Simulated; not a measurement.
Task: a rigid torsion scan of C3H7Si, SMILES [SiH2]C1CC1, with the Python package of the program (0.2.0). Give the script and its output. Settings (for the species named): CAM-B3LYP, def2-SVP basis, multiplicity 2.

```yaml
atoms:
  - { symbol: Si, position_ang: [1.8213, 0.4102, 0.1092] }
  - { symbol: C, position_ang: [0.0156, 0.3623, 0.6251] }
  - { symbol: C, position_ang: [-0.9694, 0.1889, -0.5192] }
  - { symbol: C, position_ang: [-0.6748, -0.9748, 0.4127] }
  - { symbol: H, position_ang: [2.0482, -0.4829, -1.0374] }
  - { symbol: H, position_ang: [2.1827, 1.7853, -0.2649] }
  - { symbol: H, position_ang: [-0.3646, 0.9558, 1.4832] }
  - { symbol: H, position_ang: [-1.9619, 0.6574, -0.3498] }
  - { symbol: H, position_ang: [-0.5359, 0.0690, -1.5353] }
  - { symbol: H, position_ang: [-0.0676, -1.7797, -0.0546] }
  - { symbol: H, position_ang: [-1.4936, -1.1913, 1.1310] }
```

The script, `torsion_c3h7si.py`:
```python
"""Rigid torsion scan of C3H7Si."""

import dft
from ase import Atoms


def main() -> None:
    atoms = Atoms(["Si", "C", "C", "C", "H", "H", "H", "H", "H", "H", "H"], positions=[
        (1.8213, 0.4102, 0.1092),
        (0.0156, 0.3623, 0.6251),
        (-0.9694, 0.1889, -0.5192),
        (-0.6748, -0.9748, 0.4127),
        (2.0482, -0.4829, -1.0374),
        (2.1827, 1.7853, -0.2649),
        (-0.3646, 0.9558, 1.4832),
        (-1.9619, 0.6574, -0.3498),
        (-0.5359, 0.069, -1.5353),
        (-0.0676, -1.7797, -0.0546),
        (-1.4936, -1.1913, 1.131),
    ])

    # start the scan from a relaxed geometry
    first = (
        dft.Crystal.molecule_from_ase(atoms).calculation()
        .basis(gaussian="def2-SVP")
        .functional("CAM-B3LYP")
        .spin("collinear", total=1)
        .relax(force_tolerance=0.02, max_steps=80)
    )
    atoms.positions = first.run(threads=1).report["positions_ang"]

    start = atoms.get_dihedral(2, 1, 0, 4)
    energies = {}
    for turn in range(0, 360, 40):
        turned = atoms.copy()
        turned.set_dihedral(2, 1, 0, 4, start + turn, indices=[0, 4, 5])
        model = (
            dft.Crystal.molecule_from_ase(turned).calculation()
            .basis(gaussian="def2-SVP")
            .functional("CAM-B3LYP")
            .spin("collinear", total=1)
        )
        energies[round((start + turn) % 360)] = model.run(threads=1).report["free_energy_ev"]
    floor = min(energies.values())
    print("dihedral C2-C1-Si0-H4 (deg)   E - E(min) (kJ/mol)")
    for angle, e in sorted(energies.items()):
        print(f"{angle:8d} {96.485332 * (e - floor):14.3f}  " + "#" * int(30 * (e - floor) / max(max(energies.values()) - floor, 1e-9)))


if __name__ == "__main__":
    main()
```

Running `python torsion_c3h7si.py` prints:
```text
dihedral C2-C1-Si0-H4 (deg)   E - E(min) (kJ/mol)
       6          4.479  ##################
      46          5.825  ########################
      86          3.480  ##############
     126          5.687  ########################
     166          3.752  ###############
     206          1.111  ####
     246          7.089  ##############################
     286          5.634  #######################
     326          0.000
```

Reading the output:
- The scan is rigid and the energies are electronic, in a modest basis. With rigid groups the curve can differ much from the relaxed path, the start wasn't checked as a minimum of this torsion, and equivalent turns needn't return to the same energy.
- The species is open-shell (spin multiplicity 2).
- It ran for 88 s on 1 thread of Arm Neoverse V2 (shared host), peak memory 0.38 GiB.
